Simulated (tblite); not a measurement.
# IPEA1-xTB run of C6H12O (cyclohexanol)

What is the solvation energy at fixed shape (GBSA, water) of C6H12O (cyclohexanol) at IPEA1-xTB? 

The results are computed with tblite 0.8.0.

3 further runs of the same task are left out: 1 that didn't finish, 2 set aside as unsound or not needed.

### 1 Starting point

C6H12O has 19 atoms, charge 0, and is taken as a singlet. SMILES: `OC1CCCCC1`. The shape is that of a GFN2-xTB optimisation. This is one conformer, not always the lowest.

Some bond lengths: O1–C2 1.414 Å, C2–C3 1.527 Å, C3–C4 1.524 Å, C4–C5 1.526 Å, C5–C6 1.526 Å, C2–C7 1.531 Å, C6–C7 1.526 Å, O1–H8 0.963 Å, C2–H9 1.105 Å, C3–H10 1.091 Å, C3–H11 1.090 Å, C4–H12 1.093 Å, C4–H13 1.091 Å, C5–H14 1.092 Å, C5–H15 1.092 Å, C6–H16 1.092 Å. Some angles: O1–C2–C3 107.6°, O1–C2–C7 111.9°, C3–C2–C7 110.0°, C2–C3–C4 110.8°, C3–C4–C5 110.6°, C4–C5–C6 110.4°, C5–C6–C7 110.5°, C2–C7–C6 110.6°, O1–C2–H9 109.4°, C3–C2–H9 109.0°.

### 2 A calculation of the kind “dissociation” at IPEA1-xTB

Contents of molecule.sdf:

```

     RDKit          3D

 19 19  0  0  0  0  0  0  0  0999 V2000
   -1.9194   -0.8277    1.5516 O   0  0  0  0  0  0  0  0  0  0  0  0
   -1.1596   -0.2514    0.5077 C   0  0  0  0  0  0  0  0  0  0  0  0
   -0.3407   -1.3669   -0.1386 C   0  0  0  0  0  0  0  0  0  0  0  0
    0.5200   -0.8187   -1.2711 C   0  0  0  0  0  0  0  0  0  0  0  0
    1.4431    0.2826   -0.7578 C   0  0  0  0  0  0  0  0  0  0  0  0
    0.6286    1.4010   -0.1150 C   0  0  0  0  0  0  0  0  0  0  0  0
   -0.2305    0.8523    1.0201 C   0  0  0  0  0  0  0  0  0  0  0  0
   -2.3837   -0.1272    2.0220 H   0  0  0  0  0  0  0  0  0  0  0  0
   -1.8404    0.1784   -0.2487 H   0  0  0  0  0  0  0  0  0  0  0  0
    0.2888   -1.8176    0.6305 H   0  0  0  0  0  0  0  0  0  0  0  0
   -1.0203   -2.1363   -0.5065 H   0  0  0  0  0  0  0  0  0  0  0  0
   -0.1256   -0.4141   -2.0543 H   0  0  0  0  0  0  0  0  0  0  0  0
    1.1096   -1.6268   -1.7077 H   0  0  0  0  0  0  0  0  0  0  0  0
    2.1293   -0.1361   -0.0183 H   0  0  0  0  0  0  0  0  0  0  0  0
    2.0391    0.6830   -1.5802 H   0  0  0  0  0  0  0  0  0  0  0  0
    1.2946    2.1760    0.2696 H   0  0  0  0  0  0  0  0  0  0  0  0
   -0.0173    1.8580   -0.8688 H   0  0  0  0  0  0  0  0  0  0  0  0
    0.4081    0.4340    1.8016 H   0  0  0  0  0  0  0  0  0  0  0  0
   -0.8235    1.6576    1.4639 H   0  0  0  0  0  0  0  0  0  0  0  0
  2  1  1  0
  3  2  1  0
  4  3  1  0
  5  4  1  0
  6  5  1  0
  7  6  1  0
  7  2  1  0
  8  1  1  0
  9  2  1  0
 10  3  1  0
 11  3  1  0
 12  4  1  0
 13  4  1  0
 14  5  1  0
 15  5  1  0
 16  6  1  0
 17  6  1  0
 18  7  1  0
 19  7  1  0
M  END
$$$$
```

Contents of calc.py:

```python
import json
import numpy as np
from tblite.interface import Calculator
from rdkit import Chem

mol = Chem.MolFromMolFile("molecule.sdf", removeHs=False, sanitize=False)
symbols = [a.GetSymbol() for a in mol.GetAtoms()]
numbers = np.array([a.GetAtomicNum() for a in mol.GetAtoms()])
positions = mol.GetConformer().GetPositions() / 0.529177210903

def run(atoms, charge, uhf):
    xtb = Calculator("IPEA1-xTB", numbers[atoms], positions[atoms], charge=charge, uhf=uhf)
    xtb.set("verbosity", 0)
    xtb.add("spin-polarization", 1.0)
    return xtb.singlepoint()

sp = run(list(range(len(numbers))), 0, 0)
a, b = [0, 1, 2, 3, 4, 5, 6, 7, 8, 9, 10, 11, 12, 13, 14, 15, 17, 18], [16]  # atoms on either side of the bond
channels = [[0, 1, 0, 1], [1, 0, -1, 0]]  # charge and unpaired electrons of a, then of b
print(f"whole molecule: E = {sp.get('energy'):.8f} Eh")
print("fragment a:", " ".join(symbols[i] for i in a), "  fragment b:", " ".join(symbols[i] for i in b))
de = []
for qa, na, qb, nb in channels:
    ea, eb = run(a, qa, na).get("energy"), run(b, qb, nb).get("energy")
    de.append(float(ea + eb - sp.get("energy")))
    print(f"a({qa:+d}, {na}) + b({qb:+d}, {nb}): E(a) = {ea:.6f}, E(b) = {eb:.6f} Eh, snapping energy {de[-1] * 2625.4996:.3f} kJ/mol")
out = {k: np.asarray(sp.get(k)).tolist() for k in ("energy", "gradient", "charges", "dipole", "orbital-energies", "orbital-occupations")}
out.update(symbols=symbols, positions=(positions * 0.529177210903).tolist(), snap=de)
json.dump(out, open("results.json", "w"))
```

Run with:

```sh
$ python calc.py
```

The log of the run:

```text
whole molecule: E = -26.05879808 Eh
fragment a: O C C C C C C H H H H H H H H H H H   fragment b: H
a(+0, 1) + b(+0, 1): E(a) = -25.375461, E(b) = -0.422487 Eh, snapping energy 684.862 kJ/mol
a(+1, 0) + b(-1, 0): E(a) = -24.904846, E(b) = -0.620929 Eh, snapping energy 1399.452 kJ/mol
```

Wall time 1.1 s (1 thread of Intel Xeon at 2.50GHz (Skylake/Cascade Lake), shared host); peak memory 0.069 GiB.

### 3 A calculation of the kind “dissociation” at IPEA1-xTB (GBSA water)

Contents of start.xyz:

```xyz
19

O     -1.919450    -0.827710     1.551650
C     -1.159620    -0.251400     0.507660
C     -0.340700    -1.366920    -0.138630
C      0.519980    -0.818700    -1.271130
C      1.443060     0.282580    -0.757760
C      0.628600     1.400960    -0.114960
C     -0.230500     0.852330     1.020130
H     -2.383700    -0.127250     2.021990
H     -1.840350     0.178360    -0.248730
H      0.288760    -1.817650     0.630500
H     -1.020340    -2.136330    -0.506480
H     -0.125630    -0.414080    -2.054280
H      1.109550    -1.626820    -1.707660
H      2.129290    -0.136070    -0.018320
H      2.039120     0.682980    -1.580230
H      1.294590     2.176040     0.269570
H     -0.017250     1.858030    -0.868800
H      0.408110     0.434000     1.801610
H     -0.823530     1.657650     1.463860
```

Contents of job.py:

```python
# IPEA1-xTB bond snapping energies
import json
import numpy as np
from tblite.interface import Calculator
from tblite.interface import symbols_to_numbers

symbols = list(map(str, np.loadtxt("start.xyz", skiprows=2, usecols=0, dtype=str, ndmin=1)))
numbers = np.array(symbols_to_numbers(symbols))
positions = np.loadtxt("start.xyz", skiprows=2, usecols=(1, 2, 3), ndmin=2) / 0.52917721

def run(atoms, charge, uhf):
    xtb = Calculator("IPEA1-xTB", numbers[atoms], positions[atoms], charge=charge, uhf=uhf)
    xtb.set("verbosity", 0)
    xtb.add("spin-polarization", 1.0)
    xtb.add("gbsa-solvation", "water")
    return xtb.singlepoint()

res = run(list(range(len(numbers))), 0, 0)
a, b = [0, 1, 2, 3, 4, 5, 6, 7, 8, 9, 10, 11, 12, 14, 15, 16, 17, 18], [13]  # atoms on either side of the bond
channels = [[0, 1, 0, 1], [1, 0, -1, 0]]  # charge and unpaired electrons of a, then of b
print(f"whole molecule: E = {res.get('energy'):.8f} Eh")
print("fragment a:", " ".join(symbols[i] for i in a), "  fragment b:", " ".join(symbols[i] for i in b))
de = []
for qa, na, qb, nb in channels:
    ea, eb = run(a, qa, na).get("energy"), run(b, qb, nb).get("energy")
    de.append(float(ea + eb - res.get("energy")))
    print(f"a({qa:+d}, {na}) + b({qb:+d}, {nb}): E(a) = {ea:.6f}, E(b) = {eb:.6f} Eh, snapping energy {de[-1] * 27.211386:.3f} eV")
out = {k: np.asarray(res.get(k)).tolist() for k in ("energy", "gradient", "charges", "dipole", "orbital-energies", "orbital-occupations")}
out.update(symbols=symbols, positions=(positions * 0.529177210903).tolist(), snap=de)
json.dump(out, open("results.json", "w"))
```

Run with:

```sh
$ python job.py
```

The log of the run:

```text
whole molecule: E = -26.06068451 Eh
fragment a: O C C C C C C H H H H H H H H H H H   fragment b: H
a(+0, 1) + b(+0, 1): E(a) = -25.377990, E(b) = -0.420284 Eh, snapping energy 7.141 eV
a(+1, 0) + b(-1, 0): E(a) = -24.992764, E(b) = -0.797353 Eh, snapping energy 7.363 eV
```

Wall time 0.81 s (1 thread of Intel Xeon at 2.50GHz (Skylake/Cascade Lake), shared host); peak memory 0.069 GiB.

### 4 Results

At IPEA1-xTB:

```
                                        quantity         value
                         gas phase: total energy  -26.05880 Eh
                        gas phase: dipole moment        2.09 D
                          gas phase: HOMO energy     -11.78 eV
                          gas phase: LUMO energy      -5.97 eV
                        gas phase: HOMO–LUMO gap       5.81 eV
             gas phase: largest force on an atom    0.408 eV/Å
                       GBSA, water: total energy  -26.06068 Eh
                      GBSA, water: dipole moment        2.32 D
                        GBSA, water: HOMO energy     -11.86 eV
                        GBSA, water: LUMO energy      -5.96 eV
                      GBSA, water: HOMO–LUMO gap       5.90 eV
           GBSA, water: largest force on an atom    0.330 eV/Å
energy change from gas to solvent at fixed shape     -0.051 eV
```

The solvent model (GBSA, water) lowers the energy by 0.05 eV (−1.2 kcal/mol) at the same shape. The largest force (GBSA, water) is 0.33 eV/Å: the shape isn't a stationary point for this species at this level. The largest force (gas phase) is 0.41 eV/Å: the shape isn't a stationary point for this species at this level. Mulliken charges (gas phase) run from -0.34 on O1 to +0.20 on H8.
